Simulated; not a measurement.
**Cs3Cl2: one candidate structure**

Aim: relax Cs3Cl2 from this start, Ga3Ni2 type (P-3m1, No. 164), and see where it ends.

Computed with an electronic-structure code (DFT PBE, scalar-relativistic, plane waves, PAW, unless a step's input says otherwise).

1 further run of the same task is left out (it didn't finish).

## (1) The system as given

The structure is trigonal, space group P-3m1 (No. 164). The conventional cell has a = 5.570 Å, b = 5.570 Å, c = 6.725 Å, α = 90.00°, β = 90.00°, γ = 120.00°. Cs (site symmetry -3m) has 6 Cl at 3.35 Å as nearest neighbours. Around Cs (site symmetry 3m) lie 5 Cl at 3.28 to 3.59 Å and 3 Cs at 3.63 Å. Cl (site symmetry 3m) is surrounded by 8 Cs at 3.28 to 3.59 Å.

As a file:

```
Cs Cl
1.0
     5.56990    0.00000    0.00000
    -2.78495    4.82368    0.00000
     0.00000    0.00000    6.72514
Cs Cl
3 2
Direct
  0.00000 0.00000 0.00000
  0.33333 0.66667 0.62500
  0.66667 0.33333 0.37500
  0.33333 0.66667 0.13800
  0.66667 0.33333 0.86200
```

## (2) Quick check of gap, pressure and forces

Input file input.yaml:

```yaml
crystal:
  lattice:
    - [5.5699001378, 0.0, 0.0]
    - [-2.7849500689, 4.8236750158, 0.0]
    - [0.0, 0.0, 6.7251407595]
  atoms:
    - { symbol: Cs, position: [0.0, 0.0, 0.0] }
    - { symbol: Cs, position: [0.3333333333, 0.6666666667, 0.625] }
    - { symbol: Cs, position: [0.6666666667, 0.3333333333, 0.375] }
    - { symbol: Cl, position: [0.3333333333, 0.6666666667, 0.138] }
    - { symbol: Cl, position: [0.6666666667, 0.3333333333, 0.862] }
basis:
  ecutwfc: 420
kpoints:
  mp_grid: { grid: [6, 6, 4] }
hamiltonian:
  xc: pbe
scf:
  occupations: { method: gaussian, width: 0.1 }
  lower_state_search: "off"
output:
  forces: true
  stress: true
  eigenvalues: true
```

Launch:

```bash
> dft run input.yaml --threads 1 --pin off --max-ram 2560MiB --backend cpu --events-out ev --progress --plain --runs-dir out
```

What it wrote, cut to the lines that bear on the results:

```text
Warning: RAYON_NUM_THREADS=1 ignored (pool sized by the plan → 1); use --threads N
[...]
Pseudopotentials: kind: paw
Pseudopotential: Cs, paw, valence charge 9, recommended cutoff 420 eV (normal), Cs.paw
Pseudopotential: Cl, paw, valence charge 7, recommended cutoff 420 eV (normal), Cl.paw
Functional definition: PBE
[...]
Crystal: 5 atoms, lattice volume = 180.687 Å³
Basis set: ecut = 420 eV, 3551 PW (Γ), exchange–correlation on 80×80×90 points (8 copies of the dense FFT grid, shifted against one another)
Bands: 26, of which v1, the nominal top of the filled ones, is band 21 counted from 1 (20 counted from 0)
Symmetry: 12 space group operations
Space group: P-3m1 (ITA 164), of the structure as read, at distance tolerance 5.7e-5 Å
[...]
SCF converged after 8 iterations
Free energy (F): -19177.780177 eV
[...]
E sigma→0 (E₀):  -19177.770206 eV
Entropy (-TS):   -0.019943 eV (-3.989 meV/atom)
Fermi energy:    7.927278 eV
[...]
--- Forces (eV/Å), atoms counted from 1 ---
  atom   1  Cs     0.00000000    -0.00000000     0.00000000
  atom   2  Cs     0.00000000    -0.00000000     0.58254155
  atom   3  Cs    -0.00000000     0.00000000    -0.58254155
  atom   4  Cl     0.00000000     0.00000000     0.28576895
  atom   5  Cl    -0.00000000    -0.00000000    -0.28576895
[...]
--- Stress (GPa, compression-positive) ---
        4.276842       0.000000       0.000000
        0.000000       4.276842      -0.000000
        0.000000      -0.000000       3.492250
  P = ⅓ Tr σ = 4.0153 GPa (40.153 kbar)
--- Band table (eV; the first three rows and the last of 24) ---
[... band rows left out ...]
[...]
```

Wall time 8.2 s (1 thread of Arm Neoverse V1, shared host); peak memory 0.42 GiB.

From the probe: pressure 4.0 GPa, largest force 0.58 eV/Å, gap on this mesh none (metal). With stress or forces this large, a rough relaxation on a coarse mesh goes ahead of the careful one.

[end of part 1 of 3]
